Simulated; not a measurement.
# TiH: the cost of one run

Program: an electronic-structure code. Level of theory: DFT PBE, scalar-relativistic, plane waves, PAW. These are calculated values, not measurements.

1 further run of the same task is left out (it didn't finish).

**1. The system as given**

The structure is hexagonal, space group P6/mmm (No. 191). Conventional cell: a = 4.841 Å, b = 4.841 Å, c = 2.800 Å, α = 90.00°, β = 90.00°, γ = 120.00°. Ti (site symmetry 6/mmm) is surrounded by 6 H at 2.42 Å. Ti (site symmetry -6m2) is surrounded by 6 H at 1.98 Å. H (site symmetry mmm) has 6 Ti at 1.98 to 2.42 Å as nearest neighbours.

Coordinates:

```
Ti H
1.0
     4.84102    0.00000    0.00000
    -2.42051    4.19245    0.00000
     0.00000    0.00000    2.79975
Ti H
3 3
Direct
  0.00000 0.00000 0.00000
  0.33333 0.66667 0.50000
  0.66667 0.33333 0.50000
  0.50000 0.00000 0.00000
  0.00000 0.50000 0.00000
  0.50000 0.50000 0.00000
```

The cell was relaxed beforehand at this level, from a generated guess; it needn't be the stable form of this composition. At a tolerance of 0.05 Å it has space group P6/mmm (No. 191); it has 9.47 Å³/atom, an uncorrected energy of -0.25 eV/atom over the elements.

**2. Bands, states and charges**

The input, input.yaml:

```yaml
crystal:
  lattice:
    - [4.8410210833, 0.0, 0.0]
    - [-2.4205105416, 4.1924472384, 0.0]
    - [0.0, 0.0, 2.7997472212]
  atoms:
    - { symbol: Ti, position: [0.0, 0.0, 0.0], spin: 0.63 }
    - { symbol: Ti, position: [0.3333333333, 0.6666666667, 0.5] }
    - { symbol: Ti, position: [0.6666666667, 0.3333333333, 0.5] }
    - { symbol: H, position: [0.5, 0.0, 0.0] }
    - { symbol: H, position: [0.0, 0.5, 0.0] }
    - { symbol: H, position: [0.5, 0.5, 0.0] }
basis:
  ecutwfc: 420
kpoints:
  mp_grid: { grid: [12, 12, 14] }
  band_path:
    path:
      - [[0.0, 0.0, 0.0], [0.5, 0.0, 0.0], [0.33333333, 0.33333333, 0.0], [0.0, 0.0, 0.0], [0.0, 0.0, 0.5], [0.5, 0.0, 0.5], [0.33333333, 0.33333333, 0.5], [0.0, 0.0, 0.5]]
      - [[0.5, 0.0, 0.5], [0.5, 0.0, 0.0]]
      - [[0.33333333, 0.33333333, 0.5], [0.33333333, 0.33333333, 0.0]]
    npoints: 14
hamiltonian:
  xc: pbe
scf:
  occupations: { method: gaussian, width: 0.1 }
  n_extra_bands: 15
output:
  forces: true
  stress: true
  eigenvalues: true
  populations: true
  dos: { projected: true, de: 0.02, nscf_kmesh: { grid: [15, 15, 17] } }
  bader: true
  write_density: true
  write_potential: true
  elf: true
  volumetric_format: npy
magnetization:
  spin_polarized: true
checkpoint:
  read: start.run
  write: ck
  compress: false
  write_wavefunctions: false
  write_every: 100000
```

On the command line:

```
dft run input.yaml --threads 1 --pin off --max-ram 2560MiB --backend cpu --events-out ev --progress --plain --runs-dir out
```

Q: Estimate wall time and peak memory on 1 thread of Intel Xeon Platinum 8488C (Sapphire Rapids), shared host.

About 72 s, with a peak of 0.75 GiB.
